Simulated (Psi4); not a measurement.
**UHSE06/aug-cc-pVDZ run of CH2BCl2 (SMILES [CH2]B(Cl)Cl)**

What is the vertical electron affinity of CH2BCl2 at UHSE06/aug-cc-pVDZ? 

The calculation is run with Psi4 1.11.

2 further runs of the same task are left out: 2 set aside as unsound or not needed.

## Step 1: The molecule

The species is CH2BCl2 (6 atoms), meant as a doublet with charge 0. As SMILES, `[CH2]B(Cl)Cl`. Geometry: relaxed at GFN2-xTB.

Bond lengths: C1–B2 1.494 Å, B2–Cl3 1.742 Å, B2–Cl4 1.742 Å, C1–H5 1.077 Å, C1–H6 1.077 Å. Angles: C1–B2–Cl3 121.0°, C1–B2–Cl4 120.9°, Cl3–B2–Cl4 118.0°, B2–C1–H5 122.9°, B2–C1–H6 122.9°, H5–C1–H6 114.2°.

## Step 2: A single-point energy at UHSE06/aug-cc-pVDZ

Contents of calc.inp:

```
memory 1600 MB

molecule m {
  0 2
  C
  B 1 1.493759
  Cl 2 1.741534 1 121.0393
  Cl 2 1.74185 1 120.94901 3 -179.99902
  H 1 1.076914 2 122.88706 3 0.06021
  H 1 1.077355 5 114.16374 2 -179.75788
  units angstrom
  symmetry c1
  no_reorient
  no_com
}

set globals {
  reference            uks
  puream               true
  e_convergence        1e-09
  d_convergence        1e-08
  scf_type             pk
  dft_radial_points    99
  dft_spherical_points 590
  maxiter              200
}

e, wfn = energy('hse06/aug-cc-pVDZ', return_wfn=True)
oeprop(wfn, 'QUADRUPOLE', 'WIBERG_LOWDIN_INDICES', 'DIPOLE', title='HSE06')
```

Run with:

```console
psi4 -n 1 calc.inp calc.out
```

calc.out, shortened:

```text
[...]
  Running in c1 symmetry.
[...]
  Nuclear repulsion =  170.956224627694439
[...]
  Multiplicity = 2
[...]
  Nalpha       = 24
  Nbeta        = 23
[...]
    Number of basis functions: 118
[...]
   @UKS iter   1:  -983.55139498150334    3.60549e-01   8.35616e-03 DIIS/ADIIS
[...]
   @UKS iter  15:  -984.27339810731280    1.47793e-12   1.18650e-09 DIIS
[...]
   @S^2 Observed:                7.533857969E-01
[...]
    Orbital Energies [Eh]
    ---------------------
    Alpha Occupied:
       1A   -101.717396     2A   -101.717299     3A    -10.258267
       4A     -9.527846     5A     -9.527745     6A     -7.257817
       7A     -7.257715     8A     -7.253775     9A     -7.253678
      10A     -7.251138    11A     -7.251038    12A     -6.862562
      13A     -0.879931    14A     -0.840394    15A     -0.732034
      16A     -0.515302    17A     -0.469127    18A     -0.437026
      19A     -0.402753    20A     -0.391327    21A     -0.335510
      22A     -0.332614    23A     -0.314778    24A     -0.278309
    Alpha Virtual:
      25A     -0.026309    26A     -0.013648    27A      0.014787
[...]
  @UKS Final Energy:  -984.27339810731280
   => Energetics <=
    Nuclear Repulsion Energy =            170.9562246276944393
    One-Electron Energy =               -1696.3766541429922654
    Two-Electron Energy =                 592.0644786844821965
    DFT Exchange-Correlation Energy =     -50.9174472764971071
    Empirical Dispersion Energy =           0.0000000000000000
    VV10 Nonlocal Energy =                  0.0000000000000000
    Total Energy =                       -984.2733981073128007
[...]
 Multipole Moments:
 ------------------------------------------------------------------------------------
     Multipole            Electronic (a.u.)      Nuclear  (a.u.)        Total (a.u.)
 ------------------------------------------------------------------------------------
 L = 1.  Multiply by 2.5417464519 to convert [e a0] to [Debye]
 Dipole X            :          0.0030175           -0.0039196           -0.0009021
 Dipole Y            :         -0.0000382           -0.0012287           -0.0012669
 Dipole Z            :          4.4125179           -5.1513097           -0.7387918
 Magnitude           :                                                    0.7387934
 L = 2.  Multiply by 1.3450342976 to convert [e a0^2] to [Debye ang]
 Quadrupole XX       :        -27.8574596            0.0000386          -27.8574209
 Quadrupole XY       :          0.0084077           -0.0095813           -0.0011736
[...]
```

Run time: 1.8 min. Hardware: 1 thread of Intel Xeon Platinum 8375C at 2.90GHz (Ice Lake), shared host; peak memory 0.97 GiB.

## Step 3: The singlet anion: energy and forces at HSE06/aug-cc-pVDZ

Contents of job.json:

```json
{
  "schema_name": "qcschema_input",
  "schema_version": 1,
  "molecule": {
    "schema_name": "qcschema_molecule",
    "schema_version": 2,
    "symbols": ["C", "B", "Cl", "Cl", "H", "H"],
    "geometry": [-0.17674608, 1.59494775, -0.09690516, 0.13229973, -1.20558858, 0.07532448, 2.08453799, -2.56056, 2.35208542, -1.45078054, -3.2139895, -1.99710036, 0.77422079, 2.89046839, 1.151618, -1.36355078, 2.49472194, -1.48500348],
    "molecular_charge": -1,
    "molecular_multiplicity": 1,
    "fix_symmetry": "c1",
    "fix_com": true,
    "fix_orientation": true
  },
  "driver": "gradient",
  "model": {
    "method": "hse06",
    "basis": "aug-cc-pVDZ"
  },
  "keywords": {
    "puream": true,
    "e_convergence": 1e-09,
    "d_convergence": 1e-08,
    "scf_type": "pk",
    "dft_radial_points": 99,
    "dft_spherical_points": 590,
    "scf_properties": ["MAYER_INDICES", "QUADRUPOLE", "LOWDIN_CHARGES"]
  }
}
```

Run with:

```console
psi4 --qcschema job.json -n 1 --memory 1600MB
```

stdout, shortened:

```text
[...]
  Running in c1 symmetry.
[...]
  Nuclear repulsion =  170.956222992899512
[...]
  Multiplicity = 1
[...]
  Nalpha       = 24
  Nbeta        = 24
[...]
    Number of basis functions: 118
[...]
   @RKS iter   1:  -983.74862791426358    1.63316e-01   8.43898e-03 ADIIS/DIIS
[...]
   @RKS iter  12:  -984.34768297474307   -9.20863e-12   3.73762e-09 DIIS
[...]
  @RKS Final Energy:  -984.34768297474307
   => Energetics <=
    Nuclear Repulsion Energy =            170.9562229928995123
    One-Electron Energy =               -1706.4296174139662980
    Two-Electron Energy =                 602.2438991874148542
    DFT Exchange-Correlation Energy =     -51.1181877410911483
    Empirical Dispersion Energy =           0.0000000000000000
    VV10 Nonlocal Energy =                  0.0000000000000000
    Total Energy =                       -984.3476829747430656
[...]
 Multipole Moments:
 ------------------------------------------------------------------------------------
     Multipole            Electronic (a.u.)      Nuclear  (a.u.)        Total (a.u.)
 ------------------------------------------------------------------------------------
 L = 1.  Multiply by 2.5417464519 to convert [e a0] to [Debye]
 Dipole X            :         -9.8872653            9.7855688           -0.1016965
 Dipole Y            :         90.1907684          -89.2404076            0.9503608
 Dipole Z            :         -5.5556723            5.4965520           -0.0591203
 Magnitude           :                                                    0.9576132
 L = 2.  Multiply by 1.3450342976 to convert [e a0^2] to [Debye ang]
 Quadrupole XX       :       -146.8305991          112.3847074          -34.4458917
 Quadrupole XY       :         15.4741197          -15.1241691            0.3499506
[...]
  -Total Gradient:
     Atom            X                  Y                   Z
    ------   -----------------  -----------------  -----------------
       1       -0.004523182506     0.041238404811    -0.002380764661
       2        0.009394812543    -0.084100179272     0.005313028065
       3       -0.024353721740     0.022660610984    -0.028030649887
       4        0.018465630310     0.030616540122     0.024706937950
       5       -0.006882702399    -0.006703582349    -0.008881054012
       6        0.007899971086    -0.003718767465     0.009272898581
[...]
```

The result, in JSON:

```text
{
 "driver": "gradient",
 "model": {
  "method": "hse06",
  "basis": "aug-cc-pVDZ"
 },
 "success": true,
 "return_result": [-0.004523182505702693, 0.04123840481063233, -0.0023807646606320825, 0.00939481254262359, -0.08410017927152966, 0.005313028064753009, -0.02435372173987148, 0.022660610983514212, -0.028030649887204967, 0.01846563030976403, 0.030616540121600616, 0.02470693795011994, -0.006882702398684298, -0.006703582349458621, -0.008881054012258388, 0.007899971086189866, -0.0037187674654372074, 0.009272898581332317],
 "properties": {
  "calcinfo_nbasis": 118,
  "calcinfo_nmo": 118,
  "calcinfo_nalpha": 24,
  "calcinfo_nbeta": 24,
  "calcinfo_natom": 6,
  "nuclear_repulsion_energy": 170.9562229928995,
  "return_energy": -984.3476829747431,
  "return_gradient": [-0.004523182505702693, 0.04123840481063233, -0.0023807646606320825, 0.00939481254262359, -0.08410017927152966, 0.005313028064753009, -0.02435372173987148, 0.022660610983514212, -0.028030649887204967, 0.01846563030976403, 0.030616540121600616, 0.02470693795011994, -0.006882702398684298, -0.006703582349458621, -0.008881054012258388, 0.007899971086189866, -0.0037187674654372074, 0.009272898581332317],
  "scf_one_electron_energy": -1706.4296174139663,
  "scf_two_electron_energy": 602.2438991874149,
  "scf_xc_energy": -51.11818774109115,
  "scf_dipole_moment": [-0.1016964627871868, 0.9503608120529208, -0.059120345017459996],
  "scf_total_energy": -984.3476829747431,
  "scf_total_gradient": [-0.004523182505702693, 0.04123840481063233, -0.0023807646606320825, 0.00939481254262359, -0.08410017927152966, 0.005313028064753009, -0.02435372173987148, 0.022660610983514212, -0.028030649887204967, 0.01846563030976403, 0.030616540121600616, 0.02470693795011994, -0.006882702398684298, -0.006703582349458621, -0.008881054012258388, 0.007899971086189866, -0.0037187674654372074, 0.009272898581332317],
  "scf_iterations": 12
 }
}
```

It took 2.4 min on 1 thread of Intel Xeon Platinum 8375C at 2.90GHz (Ice Lake), shared host; peak memory 0.97 GiB.

## Step 4: Outcome

Level: UHSE06/aug-cc-pVDZ.

```
                                                            quantity          value
                                       doublet CH2BCl2: total energy  -984.27340 Eh
                                      doublet CH2BCl2: dipole moment         1.88 D
                 doublet CH2BCl2: HOMO energy (highest over α and β)       -7.57 eV
                  doublet CH2BCl2: LUMO energy (lowest over α and β)       -4.26 eV
                                               doublet CH2BCl2: ⟨S²⟩          0.753
                                         singlet anion: total energy  -984.34768 Eh
                                          singlet anion: HOMO energy        0.19 eV
                                          singlet anion: LUMO energy        3.15 eV
singlet anion: HOMO–LUMO gap (to an unbound level, set by the basis)        2.96 eV
                             singlet anion: largest force on an atom     4.360 eV/Å
                   vertical electron affinity (to the singlet anion)       2.021 eV
```

What this shows: At fixed nuclei the extra electron is bound by 2.02 eV (195 kJ/mol). The HOMO (singlet anion) lies at positive energy, 0.19 eV; only total energies tell whether the electron is bound.
